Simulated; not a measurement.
# AlGaN2: one candidate structure, part 2 of 2

Where does AlGaN2 go from the start given, random cell with space group Pm (No. 6)?

DFT PBE, scalar-relativistic, plane waves, PAW. The steps go on from the part before.

### Step 4. Relaxing cell and atoms (candidate A)

File input.yaml:

```yaml
crystal:
  lattice:
    - [2.9384634771, 0.0, 0.0]
    - [0.0, 5.3062674969, 0.0]
    - [-1.0570826598, 0.0, 2.8315672595]
  atoms:
    - { symbol: Al, position: [0.0, 0.5, 0.0] }
    - { symbol: Ga, position: [0.5, 0.0, 0.5] }
    - { symbol: "N", position: [0.5, 0.7434892799, 0.0] }
    - { symbol: "N", position: [0.5, 0.2565107201, 0.0] }
basis:
  ecutwfc: 420
kpoints:
  mp_grid: { grid: [16, 10, 16] }
hamiltonian:
  xc: pbe
scf:
  occupations: { method: gaussian, width: 0.1 }
output:
  forces: true
  stress: true
  eigenvalues: true
relax:
  adjacent_minimum: "off"
  f_tol: 0.01
  max_steps: 80
  cell: { stress_tol: 0.05 }
```

The run is started by

```bash
dft run input.yaml --threads 1 --pin off --max-ram 2560MiB --backend cpu --events-out ev --progress --plain --runs-dir out
```

Output:

```text
Warning: RAYON_NUM_THREADS=1 ignored (pool sized by the plan → 1); use --threads N
Engine: dft, x86_64-unknown-linux-gnu
Pseudopotentials: kind: paw
Pseudopotential: Al, paw, valence charge 3, recommended cutoff 420 eV (normal), Al.paw
Pseudopotential: Ga, paw, valence charge 13, recommended cutoff 420 eV (normal), Ga.paw
Pseudopotential: N, paw, valence charge 5, recommended cutoff 420 eV (normal), N.paw
Functional definition: PBE
  parameter kappa = 0.804
  parameter beta = 0.06672455060314922
  exchange = pbe_x(kappa = kappa, mu = beta*pi^2/3)
  correlation = pbe_c(beta = beta)
Crystal: 4 atoms, lattice volume = 44.151 Å³
Basis set: ecut = 420 eV, 859 PW (Γ), exchange–correlation on 40×72×48 points (8 copies of the dense FFT grid, shifted against one another)
Bands: 17, of which v1, the nominal top of the filled ones, is band 13 counted from 1 (12 counted from 0)
Symmetry: 4 space group operations
Space group: P2/m (ITA 10), of the structure as read, at distance tolerance 3.5e-5 Å
k-points: 780 of 2560
Non-local potential: Al, projectors of the file, l = 0: 2, l = 1: 2, l = 2: 1
Non-local potential: Ga, projectors of the file, l = 0: 2, l = 1: 2, l = 2: 3, l = 3: 1
Non-local potential: N, projectors of the file, l = 0: 2, l = 1: 2, l = 2: 1
PAW form: soft (Blöchl's): semilocal exchange-correlation on the pseudo side does not see the compensation charge
PAW one-centre angular grid: Al, 110 points (default); XC on 64 Gauss nodes
PAW one-centre angular grid: Ga, 590 points (default); XC on 64 Gauss nodes
PAW one-centre angular grid: N, 110 points (default); XC on 64 Gauss nodes
Initial density: superposition of atomic densities (neutral atoms: chi_scale 0, normalization atom), corrected by the library's trained network
Initial wavefunctions: pseudopotential atomic-orbital guess
Functional: x = pbe(κ = 0.804, μ = 0.2195149727645171), c = pbe(β = 0.06672455060314922)
SCF iter   1: F=—  HF=-5088.938984 eV  |F-HF|=—  |Δ(HF+E_count)|=         —  Δρ=6.69e-3  dr2=2.24e-2  ethr=1.77e-3  ⟨swp⟩=5.2  Hψ=63955  notcnv=0
preconditioner: auto → none  [metal: Δε(μ)=0.010 eV  Ē_g=14.084 eV  σ=0.100 eV  W_gap=0.05  n_scr=8 (ndim 8)  ℏωp=28.5 eV  f_vac=0.000  D(μ)=0.51/eV (n_scr^D=2)  sad-step TF]
SCF iter   2: F=—  HF=-5088.936446 eV  |F-HF|=—  |Δ(HF+E_count)|=   2.54e-3  Δρ=4.10e-3  dr2=9.32e-3  ethr=8.63e-5  ⟨swp⟩=1.0  Hψ=19502  notcnv=0
SCF iter   3: F=—  HF=-5088.934732 eV  |F-HF|=—  |Δ(HF+E_count)|=   1.71e-3  Δρ=5.28e-4  dr2=1.76e-4  ethr=3.59e-5  ⟨swp⟩=2.1  Hψ=17361  notcnv=0
SCF iter   4: F=—  HF=-5088.934668 eV  |F-HF|=—  |Δ(HF+E_count)|=   6.41e-5  Δρ=2.31e-4  dr2=2.80e-5  ethr=6.75e-7  ⟨swp⟩=2.0  Hψ=23394  notcnv=0
SCF iter   5: F=—  HF=-5088.934674 eV  |F-HF|=—  |Δ(HF+E_count)|=   6.09e-6  Δρ=6.98e-5  dr2=2.43e-6  ethr=1.08e-7  ⟨swp⟩=2.2  Hψ=22430  notcnv=0
SCF iter   6: F=-5088.934673 eV  HF=-5088.934673 eV  |F-HF|=9.48e-8  |Δ(HF+E_count)|=   6.80e-7  Δρ=1.39e-5  dr2=4.45e-8  ethr=3.85e-10  ⟨swp⟩=3.0  Hψ=58316  notcnv=0
the search or the solves at the SCF's close seem to have found levels that the self-consistency loop had missed (the run counts 1). By its estimate they hold under 1e-12 electrons; where the run keeps them, the occupations were computed again with them
SCF 1 converged in 6 iterations: F = -5088.934673 eV  dr2 = 4.45e-8
relax step   1: F+E_penalty+E_count = -5088.93467340 eV  Δ(F+E_penalty+E_count) = +0.000e0 eV  max|allowed force component| = 4.459e-2 eV/Å  Δτ_max = 0.0000 Å  P = -0.039 GPa  Ω = 44.151 Å³  (6 SCF iters, dr2 threshold 1.00e-7 eV, accepted)
Crystal: 4 atoms, lattice volume = 43.910 Å³
Basis set: ecut = 420 eV, 855 PW (Γ), exchange–correlation on 40×72×48 points (8 copies of the dense FFT grid, shifted against one another)
Initial density: handed on by an earlier stage of this run
Initial wavefunctions: those handed on with the density
iter 1 solved again at ethr=9.89e-7 eV; its pass at ethr=3.10e-3 eV (dr2=2.57e-4 eV) is discarded
SCF iter   1: F=—  HF=-5088.935713 eV  |F-HF|=—  |Δ(HF+E_count)|=         —  Δρ=1.08e-3  dr2=2.68e-4  ethr=9.89e-7  ⟨swp⟩=1.9  Hψ=82573  notcnv=0
preconditioner: auto → none  [metal: Δε(μ)=0.006 eV  Ē_g=14.097 eV  σ=0.100 eV  W_gap=0.03  n_scr=8 (ndim 8)  ℏωp=28.6 eV  f_vac=0.000  D(μ)=0.57/eV (n_scr^D=2)]
SCF iter   2: F=—  HF=-5088.935696 eV  |F-HF|=—  |Δ(HF+E_count)|=   1.71e-5  Δρ=4.84e-4  dr2=4.73e-5  ethr=9.89e-7  ⟨swp⟩=2.0  Hψ=22338  notcnv=0
SCF iter   3: F=—  HF=-5088.935701 eV  |F-HF|=—  |Δ(HF+E_count)|=   4.62e-6  Δρ=8.87e-5  dr2=4.54e-6  ethr=1.82e-7  ⟨swp⟩=2.8  Hψ=24011  notcnv=0
iter 4 did not close the SCF: its close was put off for the readings that it lacked (scf_convergence_deferred on its scf_iter line)
SCF iter   4: F=-5088.935700 eV  HF=-5088.935700 eV  |F-HF|=2.89e-8  |Δ(HF+E_count)|=   1.32e-6  Δρ=2.78e-5  dr2=1.45e-7  ethr=1.75e-8  ⟨swp⟩=2.0  Hψ=23119  notcnv=0
iter 5 did not close the SCF: its close was put off for the readings that it lacked (scf_convergence_deferred on its scf_iter line)
SCF iter   5: F=-5088.935700 eV  HF=-5088.935700 eV  |F-HF|=1.30e-9  |Δ(HF+E_count)|=   6.62e-8  Δρ=3.80e-6  dr2=3.51e-9  ethr=5.58e-10  ⟨swp⟩=2.2  Hψ=22087  notcnv=0
SCF iter   6: F=-5088.935700 eV  HF=-5088.935700 eV  |F-HF|=2.99e-10  |Δ(HF+E_count)|=  9.40e-10  Δρ=1.10e-6  dr2=4.10e-10  ethr=1.35e-11  ⟨swp⟩=1.1  Hψ=39790  notcnv=0
SCF 2 converged in 6 iterations: F = -5088.935700 eV  dr2 = 4.10e-10
relax step   2: F+E_penalty+E_count = -5088.93569963 eV  Δ(F+E_penalty+E_count) = -1.026e-3 eV  max|allowed force component| = 1.474e-2 eV/Å  Δτ_max = 0.0007 Å  P = +0.019 GPa  Ω = 43.910 Å³  energy of the carried Pulay correction = +7.241e-4 eV  (6 SCF iters, dr2 threshold 4.00e-7 eV, accepted)
Crystal: 4 atoms, lattice volume = 43.986 Å³
iter 1 solved again at ethr=7.98e-8 eV; its pass at ethr=3.10e-3 eV (dr2=2.08e-5 eV) is discarded
SCF iter   1: F=—  HF=-5088.936434 eV  |F-HF|=—  |Δ(HF+E_count)|=         —  Δρ=4.64e-4  dr2=3.28e-5  ethr=7.98e-8  ⟨swp⟩=2.5  Hψ=77594  notcnv=0
preconditioner: auto → none  [metal: Δε(μ)=0.001 eV  Ē_g=14.084 eV  σ=0.100 eV  W_gap=0.00  n_scr=8 (ndim 8)  ℏωp=28.5 eV  f_vac=0.000  D(μ)=0.57/eV (n_scr^D=2)]
SCF iter   2: F=—  HF=-5088.936443 eV  |F-HF|=—  |Δ(HF+E_count)|=   8.55e-6  Δρ=2.07e-4  dr2=5.71e-6  ethr=7.98e-8  ⟨swp⟩=2.2  Hψ=23324  notcnv=0
iter 3 did not close the SCF: its close was put off for the readings that it lacked (scf_convergence_deferred on its scf_iter line)
SCF iter   3: F=-5088.936443 eV  HF=-5088.936443 eV  |F-HF|=1.35e-7  |Δ(HF+E_count)|=   4.06e-7  Δρ=2.68e-5  dr2=1.19e-7  ethr=2.20e-8  ⟨swp⟩=2.4  Hψ=22562  notcnv=0
iter 4 did not close the SCF: its close was put off for the readings that it lacked (scf_convergence_deferred on its scf_iter line)
SCF iter   4: F=-5088.936443 eV  HF=-5088.936443 eV  |F-HF|=6.55e-9  |Δ(HF+E_count)|=   2.91e-8  Δρ=8.89e-6  dr2=1.25e-8  ethr=4.58e-10  ⟨swp⟩=2.0  Hψ=23249  notcnv=0
iter 5 did not close the SCF: its close was put off for the readings that it lacked (scf_convergence_deferred on its scf_iter line)
SCF iter   5: F=-5088.936443 eV  HF=-5088.936443 eV  |F-HF|=6.96e-10  |Δ(HF+E_count)|=   1.95e-9  Δρ=2.08e-6  dr2=1.87e-9  ethr=4.81e-11  ⟨swp⟩=2.2  Hψ=21778  notcnv=0
SCF iter   6: F=-5088.936443 eV  HF=-5088.936443 eV  |F-HF|=2.73e-11  |Δ(HF+E_count)|=  9.82e-11  Δρ=4.59e-7  dr2=3.64e-11  ethr=7.21e-12  ⟨swp⟩=1.0  Hψ=33965  notcnv=0
SCF 3 converged in 6 iterations: F = -5088.936443 eV  dr2 = 3.64e-11
relax step   3: F+E_penalty+E_count = -5088.93644307 eV  Δ(F+E_penalty+E_count) = -7.434e-4 eV  max|allowed force component| = 1.597e-2 eV/Å  Δτ_max = 0.0002 Å  P = +0.014 GPa  Ω = 43.986 Å³  energy of the carried Pulay correction = +4.932e-4 eV  (6 SCF iters, dr2 threshold 4.00e-7 eV, accepted)
[... 13 lines left out ...]
relax step   4: F+E_penalty+E_count = -5088.93651128 eV  Δ(F+E_penalty+E_count) = -6.821e-5 eV  max|allowed force component| = 9.441e-3 eV/Å  Δτ_max = 0.0002 Å  P = +0.017 GPa  Ω = 43.974 Å³  energy of the carried Pulay correction = +5.290e-4 eV  (6 SCF iters, dr2 threshold 1.13e-7 eV, accepted)
[... 11 lines left out ...]
relax step   5: F+E_penalty+E_count = -5088.93653470 eV  Δ(F+E_penalty+E_count) = -2.342e-5 eV  max|allowed force component| = 1.127e-4 eV/Å  Δτ_max = 0.0003 Å  P = +0.005 GPa  Ω = 43.969 Å³  energy of the carried Pulay correction = +5.443e-4 eV  (6 SCF iters, dr2 threshold 2.06e-8 eV, accepted)
[... 11 lines left out ...]
relax step   6: F+E_penalty+E_count = -5088.93609983 eV  Δ(F+E_penalty+E_count) = +4.349e-4 eV  max|allowed force component| = 1.384e-4 eV/Å  Δτ_max = 0.0000 Å  P = -0.011 GPa  Ω = 43.969 Å³  stress off target by 6.63e-2 GPa  SCF on the basis re-selected at this cell (its energy is not comparable with the rows above)  (6 SCF iters)
[... 14 lines left out ...]
relax step   7: F+E_penalty+E_count = -5088.93614358 eV  Δ(F+E_penalty+E_count) = -4.375e-5 eV  max|allowed force component| = 1.209e-4 eV/Å  Δτ_max = 0.0000 Å  P = -0.001 GPa  Ω = 43.955 Å³  energy of the carried Pulay correction = +3.808e-5 eV  (6 SCF iters, dr2 threshold 1.10e-8 eV, accepted)
iter 1 solved again at ethr=4.95e-8 eV; its pass at ethr=3.10e-3 eV (dr2=1.29e-5 eV) is discarded
SCF iter   1: F=—  HF=-5088.936093 eV  |F-HF|=—  |Δ(HF+E_count)|=         —  Δρ=3.85e-6  dr2=2.12e-9  ethr=4.95e-8  ⟨swp⟩=3.0  Hψ=99223  notcnv=0
eigensolver tolerance schedule: the retry pair's looser diagonalisation over-reported the residual by 6072.46 of it (diagonalisation noise at 0.11 of the residual, at the tolerance the schedule requests for it); recorded, not acted on — ethr = c·dr2/N_el stays at c = 1.0e-1
SCF iter   2: F=—  HF=-5088.936107 eV  |F-HF|=—  |Δ(HF+E_count)|=   1.34e-5  Δρ=2.09e-6  dr2=8.59e-10  ethr=8.15e-12  ⟨swp⟩=3.1  Hψ=27727  notcnv=0
SCF iter   3: F=—  HF=-5088.936107 eV  |F-HF|=—  |Δ(HF+E_count)|=  3.66e-10  Δρ=1.39e-6  dr2=2.30e-10  ethr=3.31e-12  ⟨swp⟩=1.2  Hψ=13756  notcnv=0
iter 4 did not close the SCF: its close was put off for the readings that it lacked (scf_convergence_deferred on its scf_iter line)
SCF iter   4: F=-5088.936107 eV  HF=-5088.936107 eV  |F-HF|=2.36e-11  |Δ(HF+E_count)|=  4.87e-10  Δρ=2.14e-7  dr2=3.42e-11  ethr=1.00e-12  ⟨swp⟩=2.0  Hψ=19566  notcnv=0
iter 5 did not close the SCF: its close was put off for the readings that it lacked (scf_convergence_deferred on its scf_iter line)
SCF iter   5: F=-5088.936107 eV  HF=-5088.936107 eV  |F-HF|=0.00e0  |Δ(HF+E_count)|=  2.73e-12  Δρ=1.07e-7  dr2=4.33e-12  ethr=1.00e-12  ⟨swp⟩=1.0  Hψ=13260  notcnv=0
SCF iter   6: F=-5088.936107 eV  HF=-5088.936107 eV  |F-HF|=9.09e-13  |Δ(HF+E_count)|=    0.00e0  Δρ=4.64e-8  dr2=6.75e-13  ethr=1.00e-12  ⟨swp⟩=2.1  Hψ=39852  notcnv=0
SCF 8 converged in 6 iterations: F = -5088.936107 eV  dr2 = 6.75e-13
relax step   8: F+E_penalty+E_count = -5088.93610654 eV  Δ(F+E_penalty+E_count) = +3.704e-5 eV  max|allowed force component| = 1.247e-4 eV/Å  Δτ_max = 0.0000 Å  P = -0.002 GPa  Ω = 43.955 Å³  stress off target by 5.72e-3 GPa  SCF on the basis re-selected at this cell (its energy is not comparable with the rows above)  (6 SCF iters)
basis re-selected at this cell: Δ(F+E_penalty+E_count) = +3.704e-5 eV, ΔP = -0.001 GPa vs the last step (what re-selecting the basis moved, of the pressure what is left beyond the Pulay correction that the steps carried, after the strain that the cell walked since its last selection, with what the two solves' SCF thresholds leave and, on support functions, any second-order correction that the steps lacked; it is no measure of the basis error at this ecutwfc). This SCF's stress stands 5.72e-3 GPa from its target on what of the cell is left free (relax.cell.stress_tol is 5.00e-2 GPa) and its largest allowed force component is 1.25e-4 eV/Å (relax.f_tol is 1.00e-2 eV/Å): within both
SCF converged after 6 iterations
Free energy (F): -5088.936107 eV
Harris-Foulkes:  -5088.936107 eV  (|F-HF|=9.09e-13)
Internal energy: -5088.933253 eV  (E = F + TS)
E sigma→0 (E₀):  -5088.934680 eV
Entropy (-TS):   -0.002854 eV (-0.713 meV/atom)
Fermi energy:    9.871000 eV
--- Per-component energies (eV) ---
  E_band       = 6.659593
  E_kinetic    = 402.417304
  E_local      = -2526.478571  (includes V_loc(G=0)·N_el)
  E_nonlocal   = 530.081563
  E_hartree    = 1150.758335
  E_xc         = -229.066981
  E_vxc        = -240.087122  (∫ρ·V_xc dr)
  E_paw        = -2715.111658  (= ΣΔE_a)
  E_vpaw       = -460.790324  (= ΣTr[D̂ρ^β])
  E_aug_tail   = 0.000062  (compensation charges beyond the density's cutoff)
  E_ewald      = -1701.533308
  E_smearing   = -0.002854  (= −TS)
  E_closure    = -0.000000  (closes the sum)
  Σ components = -5088.936107   (vs F -5088.936107, Δ=0.00e0)
--- Forces (eV/Å), atoms counted from 1 ---
  atom   1  Al     0.00000000     0.00000000     0.00000000
  atom   2  Ga    -0.00000000     0.00000000     0.00000000
  atom   3  N      0.00000000     0.00012473     0.00000000
  atom   4  N      0.00000000    -0.00012473    -0.00000000
  max |Σ_I F_I| component: 5.05e-29 eV/Å
--- Stress (GPa, compression-positive) ---
       -0.001726       0.000000      -0.003146
        0.000000      -0.000531      -0.000000
       -0.003149      -0.000000      -0.003240
  P = ⅓ Tr σ = -0.0018 GPa (-0.018 kbar)
--- Band table (eV; the first three rows and the last of 780) ---
  k-point 0: bands = ["-6.9300", "-5.0349", "-4.8909", "-4.8833", "-4.8123", "-4.7800", "-4.3535", "1.2446", "7.9436", "8.3221", "8.8301", "9.2462", "9.7179", "9.8460", "14.7688", "15.6786", "19.2907"]
  k-point 1: bands = ["-6.8830", "-5.0360", "-4.9332", "-4.8897", "-4.8604", "-4.8041", "-4.1844", "1.2918", "7.4091", "8.2636", "8.8044", "9.2354", "9.5173", "10.3797", "14.5002", "15.9174", "18.5242"]
  k-point 2: bands = ["-6.7446", "-5.1275", "-5.0399", "-4.8861", "-4.8709", "-4.7804", "-3.8652", "1.4311", "6.3830", "8.2093", "8.5176", "9.1742", "9.2670", "11.2919", "13.7837", "16.5180", "17.6083"]
  k-point 779: bands = ["-5.7656", "-5.1024", "-4.9472", "-4.9141", "-4.5891", "-3.6501", "-2.6814", "3.0567", "3.3444", "6.5059", "6.9184", "7.0731", "7.1791", "11.1216", "11.8660", "14.0043", "14.9681"]
--- Relaxed structure (6 steps of the walk, 6 accepted, 2 SCFs on fresh bases) ---
  F+E_penalty+E_count = -5088.93610654 eV   max|allowed force component| = 1.247e-4 eV/Å   (the final SCF, on the basis selected at the relaxed cell)
  cell:  # Å, volume = 43.9554 Å³
    - [2.9347434970209094, 0.0, -0.013483578041202163]
    - [0.0, 5.317027182198381, 0.0]
    - [-1.0687375032080835, 0.0, 2.821824704543103]
  atoms:
    - { symbol: Al, position: [0.0, 0.5, 0.0] }
    - { symbol: Ga, position: [0.4999999999999999, -1.2770301500995183e-21, 0.5] }
    - { symbol: N, position: [0.49999999999999994, 0.743747225694738, 0.0] }
    - { symbol: N, position: [0.49999999999999994, 0.2562527743052621, 0.0] }
```

Run time: 81 s. Hardware: 1 thread of AMD EPYC 9R45 (Zen 5), shared host; peak memory 0.86 GiB.

Relaxation path:

```
step  E - E(step 1) (eV/cell)  largest force component (eV/Å)  pressure (GPa)  volume (Å³)
   1                   0.0000                          0.0446           -0.04        44.15
   2                  -0.0010                          0.0147            0.02        43.91
   3                  -0.0018                          0.0160            0.01        43.99
   4                  -0.0018                          0.0094            0.02        43.97
   5                  -0.0019                          0.0001            0.00        43.97
   6                  -0.0014                          0.0001           -0.01        43.97
   7                  -0.0015                          0.0001            0.00        43.96
   8                  -0.0014                          0.0001            0.00        43.96
```

Step 1 is the start. Steps 6, 8 each repeat the geometry before them on a plane-wave basis chosen anew, so the energy can jump there without any move.

|  | before | after | change |
| --- | --- | --- | --- |
| a (Å) | 2.938 | 2.935 | -0.1 % |
| b (Å) | 5.306 | 5.317 | +0.2 % |
| c (Å) | 3.022 | 3.017 | -0.2 % |
| β (°) | 110.47 | 111.01 | +0.5 % |
| volume (Å³/atom) | 11.04 | 10.99 | -0.4 % |
| shortest distance (Å) | 1.957 | 1.958 | +0.1 % |
| space group (0.01 Å) | P2/m | P2/m | same |

The run keeps the 4 symmetry operations of the start, so it could not have lowered the symmetry.

### Step 5. Ranking

This closing draws on all 2 parts. Changes of volume or cell count from the first structure of part 1.

Formation energies count from the elements, computed with the same settings in runs not shown here.

Rows marked E are candidates relaxed earlier by the same steps.

| candidate | start | space group at the end | atoms | volume (Å³/atom) | energy above the lowest (meV/atom) | gap on the mesh (eV) | formation energy (eV/atom) |
| --- | --- | --- | --- | --- | --- | --- | --- |
| A | random cell with space group Pm (No. 6) | P2/m | 4 | 10.99 | 0.0 | 0.00 | -0.096 |
| E1 | ZnCu2Ni type (P4/mmm, No. 123) | P4/mmm | 4 | 9.57 | 871.9 | 0.00 | +0.776 |

**Reading.** The lowest is A, in P2/m; E1 follows 872 meV/atom higher. Other structures, not tried here, may lie lower. Candidate A ended in another space group than at the start: Pm to P2/m. With -0.10 eV/atom the lowest lies under the elements, which doesn't yet make it stable against other compounds of them. Spin polarisation is off in the runs that give these values; a magnetic solution could lie lower.
